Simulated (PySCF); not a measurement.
# CH₉GeN₃: electronic excitations at several levels of theory, part 2 of 2

PySCF 2.14.0. Atoms count from 0. The steps go on from the part before.

## Step 9: Ultraviolet spectrum: PBE0/6-31G*

The job: settings as JSON, then the geometry in Å.

```
{"job": {"kind": "uv", "xc": "PBE0", "basis": "6-31G*"}, "charge": 0, "multiplicity": 1}
C     -1.879187    -0.180028    -0.172665
N     -1.050647    -0.120030     1.002214
Ge     0.759921     0.086839     0.972066
N      1.158723     1.440222    -0.194509
N      1.712068    -1.301654     0.260761
H     -2.725048    -0.879365    -0.043455
H     -2.302398     0.794793    -0.487715
H     -1.290367    -0.555258    -1.025049
H     -1.533727     0.138483     1.854026
H      1.157857     0.235247     2.456798
H      0.684716     2.320748    -0.017491
H      2.151002     1.614895    -0.329780
H      1.588752    -2.194981     0.728693
H      1.566703    -1.428672    -0.737571
```

Level: TDDFT PBE0/6-31G*, vertical, gas phase, core orbitals frozen in the response.

What it wrote:

```text
coarse grid: 50208 points
cycle   1  E = -2283.8989909735  dE = -2.653e-01  |g| = 7.259e-01  |ddm| = 3.382e+00
cycle   2  E = -2283.8172179705  dE =  8.177e-02  |g| = 9.644e-01  |ddm| = 1.302e+00
cycle   3  E = -2283.9984625084  dE = -1.812e-01  |g| = 4.631e-02  |ddm| = 7.886e-01
cycle   4  E = -2283.9989320991  dE = -4.696e-04  |g| = 1.688e-02  |ddm| = 5.582e-02
cycle   5  E = -2283.9989768676  dE = -4.477e-05  |g| = 5.668e-03  |ddm| = 1.441e-02
cycle   6  E = -2283.9989831773  dE = -6.310e-06  |g| = 1.588e-03  |ddm| = 5.774e-03
final grid: 105576 points
cycle   7  E = -2283.9989899709  dE =  6.249e-07  |g| = 2.312e-03  |ddm| = 3.197e-03
cycle   8  E = -2283.9989883489  dE =  1.622e-06  |g| = 3.545e-03  |ddm| = 4.648e-03
cycle   9  E = -2283.9989911643  dE = -2.815e-06  |g| = 1.020e-04  |ddm| = 2.822e-03
cycle  10  E = -2283.9989911660  dE = -1.717e-09  |g| = 2.556e-05  |ddm| = 8.983e-05
cycle  11  E = -2283.9989911662  dE = -1.542e-10  |g| = 2.928e-06  |ddm| = 2.326e-05
converged SCF energy = -2283.9989911662

Static polarisability (au): isotropic 55.547, principal 51.576 53.945 61.119

Singlet excitations
state   eV       nm        f      main configurations
  1   6.4720    191.6   0.01586   H->L 0.79, H->L+2 0.16
  2   6.7885    182.6   0.05541   H->L+1 0.74, H->L+2 0.18
  3   6.9463    178.5   0.03059   H->L+2 0.52, H->L+1 0.19, H->L 0.17
  4   6.9680    177.9   0.03485   H-1->L 0.78, H->L+2 0.10
  5   7.1983    172.2   0.03931   H-1->L+1 0.60, H-2->L+1 0.18, H-2->L 0.17
  6   7.5812    163.5   0.02473   H-2->L+1 0.36, H-1->L+1 0.29, H-2->L 0.18
  7   7.6616    161.8   0.01802   H-2->L 0.56, H-2->L+1 0.32
  8   7.8389    158.2   0.00839   H->L+3 0.80
  9   7.9756    155.5   0.03980   H-1->L+2 0.69, H->L+3 0.09
 10   8.3217    149.0   0.05785   H-2->L+2 0.85

Triplet excitations (Tamm-Dancoff, eV): 6.0003 6.1844 6.3728 6.5322
```

It took 14 s on 1 thread of Arm Neoverse V1, shared host; peak memory 0.65 GiB.

Key values: HOMO -6.06 eV, LUMO 1.72 eV; lowest singlet 6.47 eV.

## Step 10: Ultraviolet spectrum: PBE0/def2-SVP

The job, as its differences from that of step 9:

```diff
@@ -1,2 +1,2 @@
-{"job": {"kind": "uv", "xc": "PBE0", "basis": "6-31G*"}, "charge": 0, "multiplicity": 1}
+{"job": {"kind": "uv", "xc": "PBE0", "basis": "def2-SVP"}, "charge": 0, "multiplicity": 1}
 C     -1.879187    -0.180028    -0.172665
```

Level: TDDFT PBE0/def2-SVP, vertical, gas phase, core orbitals frozen in the response.

What it wrote:

```text
coarse grid: 50208 points
cycle   1  E = -2283.7969013596  dE = -3.132e-01  |g| = 7.018e-01  |ddm| = 3.651e+00
cycle   2  E = -2283.7188832103  dE =  7.802e-02  |g| = 9.331e-01  |ddm| = 1.368e+00
cycle   3  E = -2283.8913319171  dE = -1.724e-01  |g| = 4.425e-02  |ddm| = 8.361e-01
cycle   4  E = -2283.8917562467  dE = -4.243e-04  |g| = 1.715e-02  |ddm| = 5.420e-02
cycle   5  E = -2283.8918022376  dE = -4.599e-05  |g| = 6.003e-03  |ddm| = 1.721e-02
cycle   6  E = -2283.8918095497  dE = -7.312e-06  |g| = 1.666e-03  |ddm| = 6.448e-03
final grid: 105576 points
cycle   7  E = -2283.8917966879  dE =  6.340e-07  |g| = 2.379e-03  |ddm| = 3.454e-03
cycle   8  E = -2283.8917950857  dE =  1.602e-06  |g| = 3.583e-03  |ddm| = 5.008e-03
cycle   9  E = -2283.8917979171  dE = -2.831e-06  |g| = 1.239e-04  |ddm| = 3.055e-03
cycle  10  E = -2283.8917979192  dE = -2.115e-09  |g| = 1.954e-05  |ddm| = 8.904e-05
cycle  11  E = -2283.8917979193  dE = -8.185e-11  |g| = 3.924e-06  |ddm| = 2.075e-05
converged SCF energy = -2283.8917979193

Static polarisability (au): isotropic 56.466, principal 52.932 54.787 61.681

Singlet excitations
state   eV       nm        f      main configurations
  1   6.3305    195.9   0.00565   H->L 0.91
  2   6.8603    180.7   0.02232   H-1->L 0.59, H->L+1 0.19, H->L+2 0.14
  3   6.9630    178.1   0.03677   H-1->L 0.30, H->L+2 0.29, H->L+1 0.27
  4   7.1086    174.4   0.03584   H->L+1 0.50, H->L+2 0.33, H-2->L 0.11
  5   7.2159    171.8   0.06447   H-2->L 0.47, H-1->L+1 0.28, H->L+2 0.12
  6   7.5503    164.2   0.02598   H->L+3 0.91
  7   7.6788    161.5   0.03555   H-1->L+1 0.59, H-2->L 0.31
  8   7.8286    158.4   0.00863   H-2->L+1 0.86
  9   8.0976    153.1   0.03249   H-1->L+2 0.80
 10   8.1795    151.6   0.01317   H->L+4 0.86

Triplet excitations (Tamm-Dancoff, eV): 5.9758 6.3123 6.4488 6.6554
```

Run time: 18 s. Hardware: 1 thread of Arm Neoverse V1, shared host; peak memory 0.73 GiB.

This run: HOMO -6.15 eV, LUMO 1.47 eV; lowest singlet 6.33 eV.

## Step 11: TDDFT and polarisability: PBE0/def2-TZVP

The job, as its differences from that of step 10:

```diff
@@ -1,2 +1,2 @@
-{"job": {"kind": "uv", "xc": "PBE0", "basis": "def2-SVP"}, "charge": 0, "multiplicity": 1}
+{"job": {"kind": "uv", "xc": "PBE0", "basis": "def2-TZVP"}, "charge": 0, "multiplicity": 1}
 C     -1.879187    -0.180028    -0.172665
```

With the program's defaults for keys left out, this is: TDDFT PBE0/def2-TZVP, vertical, gas phase, core orbitals frozen in the response.

What it wrote:

```text
coarse grid: 50208 points
cycle   1  E = -2284.2787099802  dE = -2.835e-01  |g| = 8.971e-01  |ddm| = 2.631e+00
cycle   2  E = -2284.1634230913  dE =  1.153e-01  |g| = 1.218e+00  |ddm| = 1.360e+00
cycle   3  E = -2284.3957845423  dE = -2.324e-01  |g| = 7.413e-02  |ddm| = 8.633e-01
cycle   4  E = -2284.3966904209  dE = -9.059e-04  |g| = 3.146e-02  |ddm| = 6.597e-02
cycle   5  E = -2284.3968369047  dE = -1.465e-04  |g| = 6.563e-03  |ddm| = 2.291e-02
cycle   6  E = -2284.3968447316  dE = -7.827e-06  |g| = 2.288e-03  |ddm| = 6.535e-03
final grid: 105576 points
cycle   7  E = -2284.3968587323  dE =  1.413e-06  |g| = 3.507e-03  |ddm| = 5.465e-03
cycle   8  E = -2284.3968549179  dE =  3.814e-06  |g| = 5.540e-03  |ddm| = 6.188e-03
cycle   9  E = -2284.3968612938  dE = -6.376e-06  |g| = 1.171e-04  |ddm| = 3.812e-03
cycle  10  E = -2284.3968612967  dE = -2.961e-09  |g| = 3.038e-05  |ddm| = 9.779e-05
cycle  11  E = -2284.3968612969  dE = -1.587e-10  |g| = 4.391e-06  |ddm| = 2.090e-05
converged SCF energy = -2284.3968612969

Static polarisability (au): isotropic 64.621, principal 60.339 62.776 70.749

Singlet excitations
state   eV       nm        f      main configurations
  1   5.9272    209.2   0.00755   H->L 0.90, H->L+2 0.08
  2   6.4734    191.5   0.01604   H->L+1 0.42, H->L+2 0.40
  3   6.6037    187.7   0.02791   H-1->L 0.74, H->L+2 0.14
  4   6.7127    184.7   0.05065   H->L+1 0.55, H->L+2 0.33
  5   6.8927    179.9   0.05597   H-2->L 0.62, H-1->L+1 0.23
  6   7.1781    172.7   0.03191   H->L+3 0.92
  7   7.3577    168.5   0.02006   H-1->L+1 0.67, H-2->L 0.27
  8   7.5042    165.2   0.00625   H-2->L+1 0.82
  9   7.6439    162.2   0.02779   H->L+4 0.84
 10   7.7204    160.6   0.01798   H-1->L+2 0.78, H->L+4 0.09

Triplet excitations (Tamm-Dancoff, eV): 5.6429 6.0812 6.1883 6.3331
```

It took 39 s on 1 thread of Arm Neoverse V1, shared host; peak memory 1 GiB.

In short: HOMO -6.36 eV, LUMO 0.82 eV; lowest singlet 5.93 eV.

## Step 12: Ultraviolet spectrum: PBE0/aug-cc-pVDZ

The job, as its differences from that of step 11:

```diff
@@ -1,2 +1,2 @@
-{"job": {"kind": "uv", "xc": "PBE0", "basis": "def2-TZVP"}, "charge": 0, "multiplicity": 1}
+{"job": {"kind": "uv", "xc": "PBE0", "basis": "aug-cc-pVDZ"}, "charge": 0, "multiplicity": 1}
 C     -1.879187    -0.180028    -0.172665
```

With the program's defaults for keys left out, this is: TDDFT PBE0/aug-cc-pVDZ, vertical, gas phase, core orbitals frozen in the response.

What it wrote:

```text
coarse grid: 50208 points
cycle   1  E = -2284.2173782575  dE = -2.571e-01  |g| = 6.400e-01  |ddm| = 7.301e+00
cycle   2  E = -2284.1227292402  dE =  9.465e-02  |g| = 9.041e-01  |ddm| = 2.327e+00
cycle   3  E = -2284.3084064200  dE = -1.857e-01  |g| = 5.069e-02  |ddm| = 1.324e+00
cycle   4  E = -2284.3089601811  dE = -5.538e-04  |g| = 1.676e-02  |ddm| = 1.339e-01
cycle   5  E = -2284.3090109473  dE = -5.077e-05  |g| = 7.636e-03  |ddm| = 4.103e-02
cycle   6  E = -2284.3090235727  dE = -1.263e-05  |g| = 1.774e-03  |ddm| = 1.280e-02
cycle   7  E = -2284.3090242752  dE = -7.025e-07  |g| = 3.699e-04  |ddm| = 3.420e-03
final grid: 105576 points
cycle   8  E = -2284.3090314619  dE = -6.150e-08  |g| = 4.678e-04  |ddm| = 8.052e-03
cycle   9  E = -2284.3090314189  dE =  4.298e-08  |g| = 6.409e-04  |ddm| = 1.786e-03
cycle  10  E = -2284.3090315143  dE = -9.544e-08  |g| = 6.608e-05  |ddm| = 9.860e-04
cycle  11  E = -2284.3090315154  dE = -1.007e-09  |g| = 6.776e-06  |ddm| = 1.091e-04
cycle  12  E = -2284.3090315154  dE = -3.638e-12  |g| = 4.065e-06  |ddm| = 2.326e-05
converged SCF energy = -2284.3090315154

Static polarisability (au): isotropic 71.574, principal 67.174 69.612 77.937

Singlet excitations
state   eV       nm        f      main configurations
  1   5.1186    242.2   0.00747   H->L 0.89
  2   5.5739    222.4   0.00662   H->L+2 0.45, H->L+1 0.43
  3   5.7135    217.0   0.02959   H->L+1 0.50, H->L+2 0.42
  4   5.8892    210.5   0.02532   H-1->L 0.81
  5   5.9927    206.9   0.02666   H->L+3 0.84
  6   6.1827    200.5   0.04155   H-2->L 0.51, H-1->L+1 0.26
  7   6.2678    197.8   0.01587   H->L+4 0.88
  8   6.5040    190.6   0.00706   H-1->L+1 0.55, H-2->L 0.27, H->L+5 0.13
  9   6.5666    188.8   0.00115   H->L+5 0.65, H-1->L+2 0.12, H-1->L+1 0.10
 10   6.6375    186.8   0.03288   H-1->L+2 0.61, H->L+6 0.10, H->L+5 0.10

Triplet excitations (Tamm-Dancoff, eV): 4.9790 5.4195 5.5023 5.6331
```

It took 37 s on 1 thread of Arm Neoverse V1, shared host; peak memory 0.92 GiB.

Key values: HOMO -6.40 eV, LUMO -0.23 eV; lowest singlet 5.12 eV.

## Step 13: Run by run: electronic excitations

Excitations and ground-state properties, with basis size and wall time:

```
                run  lowest singlet (eV)  brightest (eV)      f  gap (eV)  α (Å³)  μ (D)  functions     time
    B3LYP/def2-SVPD                 5.41            6.45  0.051      6.34   10.37   0.97        190    2 min
     PBE0/def2-SVPD                 5.66            7.41  0.054      6.85   10.23   0.96        190  2.2 min
BHandHLYP/def2-SVPD                 6.16            8.19  0.086      8.67    9.81   1.02        190  2.8 min
CAM-B3LYP/def2-SVPD                 5.84            7.89  0.092      8.91   10.12   1.02        190  3.1 min
  wB97X-D/def2-SVPD                 6.07            8.13  0.129     10.36   10.10   1.01        190    3 min
  LC-wPBE/def2-SVPD                 6.46            8.67  0.164     11.36    9.80   1.03        190  3.8 min
        PBE0/6-31G*                 6.47            8.32  0.058      7.79    8.23   1.02        106     14 s
      PBE0/def2-SVP                 6.33            7.22  0.064      7.62    8.37   0.91        133     18 s
     PBE0/def2-TZVP                 5.93            6.89  0.056      7.17    9.58   0.97        226     39 s
   PBE0/aug-cc-pVDZ                 5.12            6.18  0.042      6.16   10.61   0.96        209     37 s
```

## Step 14: What came out

This closing draws on all 2 parts.

```
                                quantity                        value
                             point group                           C1
    rotational constants (main isotopes)         4.52, 2.47, 2.13 GHz
        lowest singlet (B3LYP/def2-SVPD)  5.41 eV (229 nm), f = 0.010
brightest single state of those computed  state 5, 6.45 eV, f = 0.051
                          lowest triplet                      5.25 eV
       vertical ionisation energy (ΔSCF)                      8.45 eV
             range of the lowest singlet              5.12 to 6.47 eV
```

In words: Single values in the summary come from the first run of each kind that ended normally (B3LYP/def2-SVPD), which need not be the best level. Relaxing lowered the energy by 0.119 eV in 8 steps; the close pair that moved most is N3–H11, from 0.981 to 1.017 Å. No frequency check was run at this level, so the end point may be a saddle. The lowest singlet, at 5.41 eV, is HOMO→LUMO 0.96 and is weak; of the 10 states computed, the strongest absorption comes from state 5 at 6.45 eV (the last state computed is bright too, and its partners may lie past the list). The lowest triplet lies 0.15 eV below the lowest singlet (triplets in Tamm-Dancoff, singlets in full TDDFT). The orbital energy would give 6.22 eV for ionisation, ΔSCF gives 8.45 eV. The lowest singlet runs from 5.12 eV (PBE0/aug-cc-pVDZ) to 6.47 eV (PBE0/6-31G*), while the orbital gap spans 6.16 to 11.36 eV. The lowest state need not be the same one in every run. The runs solved for a few states only, so the brightest column depends on that window.
